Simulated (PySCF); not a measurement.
# C6H8Ge: NMR shieldings, spin-spin couplings, relativistic core levels

Wanted: NMR shieldings, spin-spin couplings, relativistic core levels for C6H8Ge (`[GeH3][c]1ccccc1`).

Programs: PySCF 2.14.0, with routines of our own; each step states its level. All values are computed. Atoms count from 0.

## Step 1: The system as given

15 atoms, charge 0, multiplicity 1; geometry from: GFN2-xTB.

## Step 2: Geometry optimisation at PBE0-D3(BJ)/def2-SVP

Job settings and geometry (Å):

```
{"job": {"xc": "PBE0", "basis": "def2-SVP", "d3": "d3bj", "grid": 1, "maxiter": 30, "shake": 0.01, "kind": "geom"}, "charge": 0, "multiplicity": 1}
Ge     2.515340    -0.317970    -0.043790
C      0.552710    -0.056410    -0.014320
C     -0.297790    -1.162260     0.057420
C     -1.618450    -1.008020     0.089070
C     -2.212600     0.249850     0.029980
C     -1.392750     1.373380    -0.039420
C     -0.004610     1.210680    -0.062960
H      3.031090    -0.789930     1.256450
H      2.889380    -1.296220    -1.058800
H      3.184480     0.993380    -0.343310
H      0.149950    -2.153390     0.112740
H     -2.284200    -1.879530     0.158660
H     -3.311810     0.385960     0.049300
H     -1.838560     2.360730    -0.072440
H      0.622490     2.072370    -0.125820
```

Launch:

```bash
$ OMP_NUM_THREADS=1 python heavy_run.py task.json out
```

The driver reads the jobs from task.json and runs them one after another.

Log:

```text
step   0  E = -2309.47792884  max force = 0.071126
step   1  E = -2309.48700293  max force = 0.015448
step   2  E = -2309.48772886  max force = 0.005899
step   3  E = -2309.48772289  max force = 0.003880
step   4  E = -2309.48777664  max force = 0.001268
step   5  E = -2309.48777999  max force = 0.001014
step   6  E = -2309.48778844  max force = 0.000137
optimisation converged
```

It took 85 s on 1 thread of Arm Neoverse V1, shared host; peak memory 0.62 GiB.

Along the way:

```csv
step,energy from step 0 (eV),largest force component (eV/Å)
0,0.0000,3.6574
1,-0.2469,0.7944
2,-0.2667,0.3033
3,-0.2665,0.1995
4,-0.2680,0.0652
5,-0.2681,0.0521
6,-0.2683,0.0070
```

Close pairs (by a distance rule), those that changed most:

| bond | before (Å) | after (Å) | change (Å) |
| --- | --- | --- | --- |
| Ge0–H8 | 1.458 | 1.540 | +0.082 |
| Ge0–H7 | 1.476 | 1.541 | +0.065 |
| C2–C3 | 1.330 | 1.394 | +0.064 |
| Ge0–H9 | 1.502 | 1.539 | +0.037 |
| Ge0–C1 | 1.980 | 1.947 | -0.033 |
| C6–H14 | 1.068 | 1.094 | +0.026 |
| C1–C6 | 1.385 | 1.401 | +0.016 |
| C4–H12 | 1.108 | 1.093 | -0.015 |

The end geometry stands in the next job.

```csv
at the end point,value
point group (found at 0.08 Å tolerance),C1
"rotational constants (GHz, main isotopes)","5.329, 0.945, 0.811"
dipole moment (D),0.75
```

## Step 3: NMR shieldings: PBE0/pcJ-1 Ge:dyall-v2z, spin–orbit

Job settings and geometry (Å):

```
{"job": {"kind": "hnmr", "xc": "PBE0", "basis": {"default": "pcJ-1", "Ge": "dyall-v2z"}, "rel": "so"}, "charge": 0, "multiplicity": 1}
Ge     2.283358     0.243422    -0.447204
C      0.348638     0.457499    -0.395127
C     -0.494796    -0.658691    -0.307532
C     -1.879185    -0.505346    -0.258740
C     -2.441743     0.770182    -0.297927
C     -1.615925     1.889281    -0.386983
C     -0.230786     1.732339    -0.435629
H      2.813046    -0.250542     0.913171
H      2.678545    -0.788513    -1.520411
H      2.926803     1.602965    -0.774848
H     -0.070527    -1.666919    -0.278219
H     -2.522576    -1.386215    -0.191126
H     -3.527103     0.891716    -0.260610
H     -2.052114     2.890818    -0.420052
H      0.405011     2.619495    -0.507778
```

Method: PBE0/pcJ-1 Ge:dyall-v2z GIAO NMR shielding, X2C with spin-orbit coupling, screened-nuclear two-electron part, Gaussian nuclei, gas phase.

Log:

```text
spin-free SCF
coarse grid: 58272 points
cycle   1  E = -2331.7873945120  dE =  8.508e-01  |g| = 5.029e-01  |ddm| = 3.511e+00
cycle   2  E = -2331.7739641065  dE =  1.343e-02  |g| = 6.469e-01  |ddm| = 7.271e-01
cycle   3  E = -2331.8249193432  dE = -5.096e-02  |g| = 4.634e-02  |ddm| = 3.678e-01
cycle   4  E = -2331.8248296891  dE =  8.965e-05  |g| = 3.648e-02  |ddm| = 4.860e-02
cycle   5  E = -2331.8251278008  dE = -2.981e-04  |g| = 9.590e-03  |ddm| = 3.500e-02
cycle   6  E = -2331.8251518519  dE = -2.405e-05  |g| = 3.335e-03  |ddm| = 1.102e-02
cycle   7  E = -2331.8251540328  dE = -2.181e-06  |g| = 2.616e-04  |ddm| = 2.535e-03
final grid: 123264 points
cycle   8  E = -2331.8253144929  dE = -9.620e-08  |g| = 5.357e-04  |ddm| = 1.566e-03
cycle   9  E = -2331.8253144746  dE =  1.835e-08  |g| = 3.832e-04  |ddm| = 4.914e-04
cycle  10  E = -2331.8253144920  dE = -1.740e-08  |g| = 2.532e-04  |ddm| = 4.982e-04
cycle  11  E = -2331.8253145066  dE = -1.461e-08  |g| = 6.169e-05  |ddm| = 2.388e-04
cycle  12  E = -2331.8253145076  dE = -9.677e-10  |g| = 8.882e-06  |ddm| = 5.479e-05
converged SCF energy = -2331.8253145076
two-component SCF
cycle   1  E = -2331.7880270546  dE = -2.332e+03  |FDS-SDF| = 1.504e+01
cycle   2  E = -2331.8682148796  dE = -8.019e-02  |FDS-SDF| = 7.131e-02
cycle   3  E = -2331.8682699938  dE = -5.511e-05  |FDS-SDF| = 2.453e-03
cycle   4  E = -2331.8682705786  dE = -5.848e-07  |FDS-SDF| = 1.411e-03
cycle   5  E = -2331.8682706648  dE = -8.620e-08  |FDS-SDF| = 4.734e-04
cycle   6  E = -2331.8682706808  dE = -1.598e-08  |FDS-SDF| = 3.205e-05
converged, E = -2331.8682706808

Field gradients (au) and densities at the nuclei (bohr^-3)
atom        Vxx        Vyy        Vzz        centre      nuclear mean
  0 Ge    -0.0702    -0.0977     0.1680      29255.313      29225.937
  1 C     -0.1047    -0.1715     0.2762        125.877        125.874
  2 C     -0.1195    -0.1690     0.2885        125.877        125.875
  3 C     -0.1159    -0.1771     0.2930        125.875        125.873
  4 C     -0.1204    -0.1809     0.3013        125.875        125.873
  5 C     -0.1155    -0.1771     0.2926        125.875        125.873
  6 C     -0.1251    -0.1691     0.2942        125.880        125.878
  7 H     -0.0664    -0.0679     0.1343          0.408          0.408
  8 H     -0.0660    -0.0687     0.1347          0.408          0.408
  9 H     -0.0657    -0.0692     0.1349          0.409          0.409
 10 H     -0.1335    -0.1595     0.2931          0.475          0.475
 11 H     -0.1372    -0.1592     0.2964          0.474          0.474
 12 H     -0.1376    -0.1590     0.2965          0.475          0.475
 13 H     -0.1372    -0.1592     0.2964          0.474          0.474
 14 H     -0.1344    -0.1588     0.2932          0.475          0.475
without picture change
  0 Ge                           0.1731                     45023.909

Core orbital energies (eV)
atom   shell        mean    spread
  0 Ge 1s       -11005.880   0.000
  0 Ge 2s        -1390.725   0.000
  0 Ge 3s         -176.179   0.000
  0 Ge 4s          -16.739   0.000
  0 Ge 2p1/2     -1235.417   0.000
  0 Ge 2p3/2     -1203.657   0.003
  0 Ge 3p1/2      -124.576   0.000
  0 Ge 3p3/2      -120.233   0.009
  0 Ge 3d3/2       -32.798   0.012
  0 Ge 3d5/2       -32.211   0.055

Shielding tensors (ppm)
atom      isotropic    diamagn.    paramagn.     s11        s22        s33       span
  0 Ge     1757.53     2651.38     -893.85    1643.71    1757.85    1871.02     227.30
  1 C        44.95      252.01     -207.06     -52.00       5.72     181.12     233.12
  2 C        43.02      251.77     -208.75     -74.21      35.25     168.01     242.22
  3 C        50.28      252.80     -202.52     -63.32      39.13     175.03     238.35
  4 C        49.41      253.19     -203.78     -63.19      33.74     177.67     240.85
  5 C        50.11      252.87     -202.76     -62.92      38.80     174.46     237.38
  6 C        42.45      250.85     -208.41     -74.41      38.09     163.67     238.08
  7 H        26.61       28.07       -1.46      20.44      22.26      37.12      16.67
  8 H        26.60       27.90       -1.29      19.95      22.70      37.17      17.22
  9 H        26.84       28.17       -1.33      19.91      23.26      37.36      17.45
 10 H        23.62       32.11       -8.49      19.08      22.59      29.19      10.11
 11 H        23.80       30.28       -6.48      20.35      24.43      26.62       6.27
 12 H        23.82       29.01       -5.18      20.52      24.64      26.31       5.79
 13 H        23.83       29.15       -5.31      20.42      24.44      26.64       6.22
 14 H        23.58       31.13       -7.55      19.03      22.70      29.01       9.99
```

Wall time 5 min (1 thread of Arm Neoverse V1, shared host); peak memory 1.9 GiB.

In short:

```
                       quantity       value
energy from spin-orbit coupling  -0.0430 Eh
```

## Step 4: Spin-spin couplings: PBE0/pcJ-1 Ge:dyall-v2z, spin–orbit

The job, as its differences from that of step 3:

```diff
@@ -1,2 +1,2 @@
-{"job": {"kind": "hnmr", "xc": "PBE0", "basis": {"default": "pcJ-1", "Ge": "dyall-v2z"}, "rel": "so"}, "charge": 0, "multiplicity": 1}
+{"job": {"kind": "hj", "xc": "PBE0", "basis": {"default": "pcJ-1", "Ge": "dyall-v2z"}, "rel": "so", "atoms": [0]}, "charge": 0, "multiplicity": 1}
 Ge     2.283358     0.243422    -0.447204
```

Level: PBE0/pcJ-1 Ge:dyall-v2z indirect spin-spin coupling, X2C with spin-orbit coupling, screened-nuclear two-electron part, Gaussian nuclei, gas phase.

Log:

```text
spin-free SCF
coarse grid: 58272 points
cycle   1  E = -2331.7873945120  dE =  8.508e-01  |g| = 5.029e-01  |ddm| = 3.511e+00
cycle   2  E = -2331.7739641065  dE =  1.343e-02  |g| = 6.469e-01  |ddm| = 7.271e-01
cycle   3  E = -2331.8249193432  dE = -5.096e-02  |g| = 4.634e-02  |ddm| = 3.678e-01
cycle   4  E = -2331.8248296891  dE =  8.965e-05  |g| = 3.648e-02  |ddm| = 4.860e-02
cycle   5  E = -2331.8251278008  dE = -2.981e-04  |g| = 9.590e-03  |ddm| = 3.500e-02
cycle   6  E = -2331.8251518519  dE = -2.405e-05  |g| = 3.335e-03  |ddm| = 1.102e-02
cycle   7  E = -2331.8251540328  dE = -2.181e-06  |g| = 2.616e-04  |ddm| = 2.535e-03
final grid: 123264 points
cycle   8  E = -2331.8253144929  dE = -9.620e-08  |g| = 5.357e-04  |ddm| = 1.566e-03
cycle   9  E = -2331.8253144746  dE =  1.835e-08  |g| = 3.832e-04  |ddm| = 4.914e-04
cycle  10  E = -2331.8253144920  dE = -1.740e-08  |g| = 2.532e-04  |ddm| = 4.982e-04
cycle  11  E = -2331.8253145066  dE = -1.461e-08  |g| = 6.169e-05  |ddm| = 2.388e-04
cycle  12  E = -2331.8253145076  dE = -9.677e-10  |g| = 8.882e-06  |ddm| = 5.479e-05
converged SCF energy = -2331.8253145076
two-component SCF
cycle   1  E = -2331.7880270546  dE = -2.332e+03  |FDS-SDF| = 1.504e+01
cycle   2  E = -2331.8682148796  dE = -8.019e-02  |FDS-SDF| = 7.131e-02
cycle   3  E = -2331.8682699938  dE = -5.511e-05  |FDS-SDF| = 2.453e-03
cycle   4  E = -2331.8682705786  dE = -5.848e-07  |FDS-SDF| = 1.411e-03
cycle   5  E = -2331.8682706648  dE = -8.620e-08  |FDS-SDF| = 4.734e-04
cycle   6  E = -2331.8682706808  dE = -1.598e-08  |FDS-SDF| = 3.205e-05
converged, E = -2331.8682706808

Indirect spin-spin couplings
  i        j     bonds      J/Hz   K/1e19 T2/J   anisotropy/Hz
  0  73Ge   1  13C    1      -27.20      257.29       -30.5
  0  73Ge   2  13C    2       -2.29       21.64         1.9
  0  73Ge   3  13C    3       -3.10       29.33        -1.2
  0  73Ge   4  13C    4        0.82       -7.76         1.2
  0  73Ge   5  13C    3       -3.17       29.96        -1.3
  0  73Ge   6  13C    2       -2.46       23.23         2.3
  0  73Ge   7   1H    1      -93.20      221.76       -18.1
  0  73Ge   8   1H    1      -93.19      221.74       -18.1
  0  73Ge   9   1H    1      -92.77      220.73       -18.3
  0  73Ge  10   1H    3       -3.44        8.18         0.5
  0  73Ge  11   1H    4       -0.55        1.31        -0.5
  0  73Ge  12   1H    5       -0.65        1.54        -0.1
  0  73Ge  13   1H    4       -0.48        1.15        -0.5
  0  73Ge  14   1H    3       -3.76        8.94         0.7
```

Run time: 4.5 min. Hardware: 1 thread of Arm Neoverse V1, shared host; peak memory 1.5 GiB.

Key values:

| quantity | value |
| --- | --- |
| energy from spin-orbit coupling | -0.0430 Eh |

## Step 5: Relativistic core levels: PBE0/pcJ-1 Ge:dyall-v2z, spin–orbit

The job, as its differences from that of step 4:

```diff
@@ -1,2 +1,2 @@
-{"job": {"kind": "hj", "xc": "PBE0", "basis": {"default": "pcJ-1", "Ge": "dyall-v2z"}, "rel": "so", "atoms": [0]}, "charge": 0, "multiplicity": 1}
+{"job": {"kind": "hxps", "xc": "PBE0", "basis": {"default": "pcJ-1", "Ge": "dyall-v2z"}, "rel": "so", "holes": [[0, "2p"]]}, "charge": 0, "multiplicity": 1}
 Ge     2.283358     0.243422    -0.447204
```

With the program's defaults for keys left out, this is: PBE0/pcJ-1 Ge:dyall-v2z core ionisation, delta-SCF with one localised hole, X2C with spin-orbit coupling, screened-nuclear two-electron part, Gaussian nuclei, gas phase.

Log:

```text
spin-free SCF
coarse grid: 58272 points
cycle   1  E = -2331.7873945120  dE =  8.508e-01  |g| = 5.029e-01  |ddm| = 3.511e+00
cycle   2  E = -2331.7739641065  dE =  1.343e-02  |g| = 6.469e-01  |ddm| = 7.271e-01
cycle   3  E = -2331.8249193432  dE = -5.096e-02  |g| = 4.634e-02  |ddm| = 3.678e-01
cycle   4  E = -2331.8248296891  dE =  8.965e-05  |g| = 3.648e-02  |ddm| = 4.860e-02
cycle   5  E = -2331.8251278008  dE = -2.981e-04  |g| = 9.590e-03  |ddm| = 3.500e-02
cycle   6  E = -2331.8251518519  dE = -2.405e-05  |g| = 3.335e-03  |ddm| = 1.102e-02
cycle   7  E = -2331.8251540328  dE = -2.181e-06  |g| = 2.616e-04  |ddm| = 2.535e-03
final grid: 123264 points
cycle   8  E = -2331.8253144929  dE = -9.620e-08  |g| = 5.357e-04  |ddm| = 1.566e-03
cycle   9  E = -2331.8253144746  dE =  1.835e-08  |g| = 3.832e-04  |ddm| = 4.914e-04
cycle  10  E = -2331.8253144920  dE = -1.740e-08  |g| = 2.532e-04  |ddm| = 4.982e-04
cycle  11  E = -2331.8253145066  dE = -1.461e-08  |g| = 6.169e-05  |ddm| = 2.388e-04
cycle  12  E = -2331.8253145076  dE = -9.677e-10  |g| = 8.882e-06  |ddm| = 5.479e-05
converged SCF energy = -2331.8253145076
two-component SCF
cycle   1  E = -2331.7880270546  dE = -2.332e+03  |FDS-SDF| = 1.504e+01
cycle   2  E = -2331.8682148796  dE = -8.019e-02  |FDS-SDF| = 7.131e-02
cycle   3  E = -2331.8682699938  dE = -5.511e-05  |FDS-SDF| = 2.453e-03
cycle   4  E = -2331.8682705786  dE = -5.848e-07  |FDS-SDF| = 1.411e-03
cycle   5  E = -2331.8682706648  dE = -8.620e-08  |FDS-SDF| = 4.734e-04
cycle   6  E = -2331.8682706808  dE = -1.598e-08  |FDS-SDF| = 3.205e-05
converged, E = -2331.8682706808

Field gradients (au) and densities at the nuclei (bohr^-3)
atom        Vxx        Vyy        Vzz        centre      nuclear mean
  0 Ge    -0.0702    -0.0977     0.1680      29255.313      29225.937
  1 C     -0.1047    -0.1715     0.2762        125.877        125.874
  2 C     -0.1195    -0.1690     0.2885        125.877        125.875
  3 C     -0.1159    -0.1771     0.2930        125.875        125.873
  4 C     -0.1204    -0.1809     0.3013        125.875        125.873
  5 C     -0.1155    -0.1771     0.2926        125.875        125.873
  6 C     -0.1251    -0.1691     0.2942        125.880        125.878
  7 H     -0.0664    -0.0679     0.1343          0.408          0.408
  8 H     -0.0660    -0.0687     0.1347          0.408          0.408
  9 H     -0.0657    -0.0692     0.1349          0.409          0.409
 10 H     -0.1335    -0.1595     0.2931          0.475          0.475
 11 H     -0.1372    -0.1592     0.2964          0.474          0.474
 12 H     -0.1376    -0.1590     0.2965          0.475          0.475
 13 H     -0.1372    -0.1592     0.2964          0.474          0.474
 14 H     -0.1344    -0.1588     0.2932          0.475          0.475
without picture change
  0 Ge                           0.1731                     45023.909

Core orbital energies (eV)
atom   shell        mean    spread
  0 Ge 1s       -11005.880   0.000
  0 Ge 2s        -1390.725   0.000
  0 Ge 3s         -176.179   0.000
  0 Ge 4s          -16.739   0.000
  0 Ge 2p1/2     -1235.417   0.000
  0 Ge 2p3/2     -1203.657   0.003
  0 Ge 3p1/2      -124.576   0.000
  0 Ge 3p3/2      -120.233   0.009
  0 Ge 3d3/2       -32.798   0.012
  0 Ge 3d5/2       -32.211   0.055

hole in 2p3/2 of atom 0
cycle   1  E = -2285.9060477056  dE = -2.286e+03  |FDS-SDF| = 6.563e+00
cycle   2  E = -2285.8098921399  dE =  9.616e-02  |FDS-SDF| = 5.624e+00
cycle   3  E = -2286.9987487350  dE = -1.189e+00  |FDS-SDF| = 6.117e-01
cycle   4  E = -2287.0170619335  dE = -1.831e-02  |FDS-SDF| = 1.037e-01
cycle   5  E = -2287.0187590825  dE = -1.697e-03  |FDS-SDF| = 4.875e-02
cycle   6  E = -2287.0193271089  dE = -5.680e-04  |FDS-SDF| = 9.928e-03
cycle   7  E = -2287.0193526334  dE = -2.552e-05  |FDS-SDF| = 1.052e-03
cycle   8  E = -2287.0193530013  dE = -3.679e-07  |FDS-SDF| = 1.686e-04
cycle   9  E = -2287.0193530137  dE = -1.241e-08  |FDS-SDF| = 1.002e-04
converged, E = -2287.0193530137

Core binding energies (eV)
atom   line    delta-SCF   -orbital   splitting
  0 Ge 2p3/2    1220.401    1203.66     31.76
```

Wall time 3 min (1 thread of Arm Neoverse V1, shared host); peak memory 1.7 GiB.

Key values:

| quantity | value |
| --- | --- |
| energy from spin-orbit coupling | -0.0430 Eh |

## Step 6: NMR shieldings: PBE0/pcJ-1 Ge:dyall-v2z, non-relativistic

The job, as its differences from that of step 5:

```diff
@@ -1,2 +1,2 @@
-{"job": {"kind": "hxps", "xc": "PBE0", "basis": {"default": "pcJ-1", "Ge": "dyall-v2z"}, "rel": "so", "holes": [[0, "2p"]]}, "charge": 0, "multiplicity": 1}
+{"job": {"kind": "hnmr", "xc": "PBE0", "basis": {"default": "pcJ-1", "Ge": "dyall-v2z"}, "rel": "nr"}, "charge": 0, "multiplicity": 1}
 Ge     2.283358     0.243422    -0.447204
```

Level: PBE0/pcJ-1 Ge:dyall-v2z GIAO NMR shielding, non-relativistic, Gaussian nuclei, gas phase.

Log:

```text
non-relativistic SCF
coarse grid: 58272 points
cycle   1  E = -2309.8455291748  dE = -1.198e+01  |g| = 1.839e+00  |ddm| = 3.532e+00
cycle   2  E = -2309.8083818410  dE =  3.715e-02  |g| = 1.351e+00  |ddm| = 8.128e-01
cycle   3  E = -2309.9007147151  dE = -9.233e-02  |g| = 5.211e-01  |ddm| = 5.958e-01
cycle   4  E = -2309.9167529644  dE = -1.604e-02  |g| = 4.131e-02  |ddm| = 1.592e-01
cycle   5  E = -2309.9169449357  dE = -1.920e-04  |g| = 2.117e-02  |ddm| = 4.463e-02
cycle   6  E = -2309.9170542671  dE = -1.093e-04  |g| = 6.620e-03  |ddm| = 2.176e-02
cycle   7  E = -2309.9170661481  dE = -1.188e-05  |g| = 6.387e-04  |ddm| = 6.331e-03
cycle   8  E = -2309.9170662271  dE = -7.897e-08  |g| = 1.105e-04  |ddm| = 6.429e-04
final grid: 123264 points
cycle   9  E = -2309.9171120972  dE = -4.304e-08  |g| = 1.357e-04  |ddm| = 1.557e-03
cycle  10  E = -2309.9171120946  dE =  2.609e-09  |g| = 2.036e-04  |ddm| = 2.687e-04
cycle  11  E = -2309.9171121006  dE = -6.019e-09  |g| = 2.311e-05  |ddm| = 1.400e-04
converged SCF energy = -2309.9171121006
check of the scalar solution
cycle   1  E = -2309.9171121006  dE = -2.310e+03  |FDS-SDF| = 2.311e-05
cycle   2  E = -2309.9171121006  dE =  7.185e-11  |FDS-SDF| = 2.864e-05
converged, E = -2309.9171121006

Field gradients (au) and densities at the nuclei (bohr^-3)
atom        Vxx        Vyy        Vzz        centre      nuclear mean
  0 Ge    -0.0678    -0.0952     0.1630      22239.662      22225.815
  1 C     -0.1137    -0.1669     0.2805        125.302        125.300
  2 C     -0.1194    -0.1702     0.2896        125.305        125.302
  3 C     -0.1159    -0.1776     0.2936        125.303        125.300
  4 C     -0.1206    -0.1814     0.3020        125.303        125.300
  5 C     -0.1156    -0.1776     0.2932        125.302        125.300
  6 C     -0.1251    -0.1703     0.2955        125.308        125.305
  7 H     -0.0681    -0.0697     0.1378          0.410          0.410
  8 H     -0.0677    -0.0704     0.1382          0.410          0.410
  9 H     -0.0674    -0.0709     0.1384          0.411          0.411
 10 H     -0.1335    -0.1597     0.2932          0.476          0.476
 11 H     -0.1373    -0.1593     0.2966          0.474          0.474
 12 H     -0.1377    -0.1590     0.2967          0.475          0.475
 13 H     -0.1373    -0.1593     0.2966          0.474          0.474
 14 H     -0.1344    -0.1589     0.2933          0.475          0.475

Core orbital energies (eV)
atom   shell        mean    spread
  0 Ge 1s       -10858.000   0.000
  0 Ge 2s        -1356.860   0.000
  0 Ge 3s         -170.622   0.000
  0 Ge 4s          -16.543   0.000
  0 Ge 2p        -1206.600   0.006
  0 Ge 3p         -120.412   0.015
  0 Ge 3d          -33.268   0.084

Shielding tensors (ppm)
atom      isotropic    diamagn.    paramagn.     s11        s22        s33       span
  0 Ge     1565.52     2757.75    -1192.23    1454.98    1566.31    1675.28     220.30
  1 C        44.31      252.94     -208.63     -52.25       4.42     180.76     233.01
  2 C        41.93      252.61     -210.69     -75.74      34.04     167.48     243.22
  3 C        49.17      253.63     -204.46     -64.49      37.95     174.06     238.56
  4 C        48.19      254.08     -205.90     -64.33      32.48     176.40     240.73
  5 C        49.02      253.71     -204.69     -64.17      37.51     173.72     237.89
  6 C        41.32      251.73     -210.41     -76.24      36.82     163.36     239.60
  7 H        26.70       28.33       -1.63      20.65      22.09      37.35      16.70
  8 H        26.70       28.18       -1.47      20.20      22.49      37.42      17.22
  9 H        26.95       28.48       -1.53      20.16      23.05      37.63      17.47
 10 H        23.65       32.10       -8.45      19.06      22.63      29.26      10.20
 11 H        23.82       30.29       -6.46      20.33      24.44      26.70       6.36
 12 H        23.83       29.02       -5.19      20.48      24.65      26.38       5.90
 13 H        23.85       29.16       -5.31      20.39      24.44      26.72       6.33
 14 H        23.62       31.13       -7.51      19.08      22.69      29.09      10.02
```

Wall time 95 s (1 thread of Arm Neoverse V1, shared host); peak memory 1.6 GiB.

[end of part 1 of 2]
